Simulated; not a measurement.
A nudged elastic band was laid between two geometries of a periodic cell of 13 atoms, Ba4H4Cl4F (host BaHCl, host structure P4/nmm, interstitial F), cell charge -1.

All numbers below come from DFT PBE, scalar-relativistic, plane waves, PAW. Settings: cutoff 420 eV, k mesh 2x2x2, fermi-dirac smearing 0.02 eV, no spin polarisation.

* movable images: 5
* climbing image: yes
* spring: 5.0 eV/Å²
* optimiser: quadratic models (default)
* start path: straight line
* force threshold: 0.05 eV/Å
* iteration limit: 40
* end points: relaxed

Initial state:

```xyz
13
Lattice="-4.3940 -4.3940 0.0000 4.3940 -4.3940 0.0000 0.0000 0.0000 7.2380" Properties=species:S:1:pos:R:3
Ba 2.192 -4.251 1.491
Ba 0.002 -2.203 5.618
H -0.005 -4.400 -0.075
H 2.192 -2.203 -0.161
Cl 2.192 -4.514 4.806
Cl -0.462 -2.204 2.376
Ba -2.202 -4.549 1.490
Ba -0.013 -6.597 5.618
H -0.005 -0.006 -0.075
H -2.202 -2.203 -0.194
Cl -2.202 -4.287 4.806
Cl 0.452 -6.597 2.376
F 2.192 -2.203 2.991
```

Final state:

```xyz
13
Lattice="-4.3940 -4.3940 0.0000 4.3940 -4.3940 0.0000 0.0000 0.0000 7.2380" Properties=species:S:1:pos:R:3
Ba 2.192 -4.387 1.611
Ba 0.146 -2.199 5.732
H -0.005 -4.396 0.069
H 2.192 -2.199 0.143
Cl 2.192 -4.854 4.852
Cl -0.120 -2.199 2.425
Ba -2.202 -4.405 1.611
Ba -0.155 -6.593 5.732
H -0.005 -0.002 0.069
H -2.201 -2.199 0.184
Cl -2.202 -3.939 4.852
Cl 0.111 -6.593 2.425
F 2.193 -2.199 4.231
```

**Question.** Which bonds break or form, and what moves?

**Answer.** The atom that moves furthest is F13, by 1.24 Å.

**Question.** What energy profile does the band end with?

**Answer.** The forces met the threshold. The highest image is number 3 of 0 to 6, 0.044 eV above the ends, which have the same energy within 2 meV. By the program's own check the climbing image is a first-order saddle point (lowest curvatures found: -0.48 and 0.07 eV/Å²). Limits of this set-up: charged cell in a uniform background, uncorrected.

```
image  path coordinate (Å)  energy (eV)
    0                 0.00        0.000
    1                 0.23        0.011
    2                 0.46        0.032
    3                 0.69        0.044
    4                 0.92        0.032
    5                 1.15        0.011
    6                 1.38        0.000
```

**Question.** What is the geometry of the highest image?

**Answer.** 
```xyz
13
Lattice="-4.3940 -4.3940 0.0000 4.3940 -4.3940 0.0000 0.0000 0.0000 7.2380" Properties=species:S:1:pos:R:3
Ba 2.192 -4.287 1.590
Ba 0.107 -2.201 5.637
H -0.005 -4.398 -0.005
H 2.192 -2.201 -0.005
Cl 2.192 -4.711 4.851
Cl -0.317 -2.201 2.376
Ba -2.202 -4.510 1.590
Ba -0.117 -6.595 5.637
H -0.005 -0.004 -0.005
H -2.202 -2.201 -0.005
Cl -2.202 -4.086 4.851
Cl 0.308 -6.595 2.376
F 2.192 -2.201 3.614
```

The band took 4 iterations and about 5 core-minutes.

The run took 4.5 min on 1 thread of Arm Neoverse V2 (shared host), peak memory 0.81 GiB.
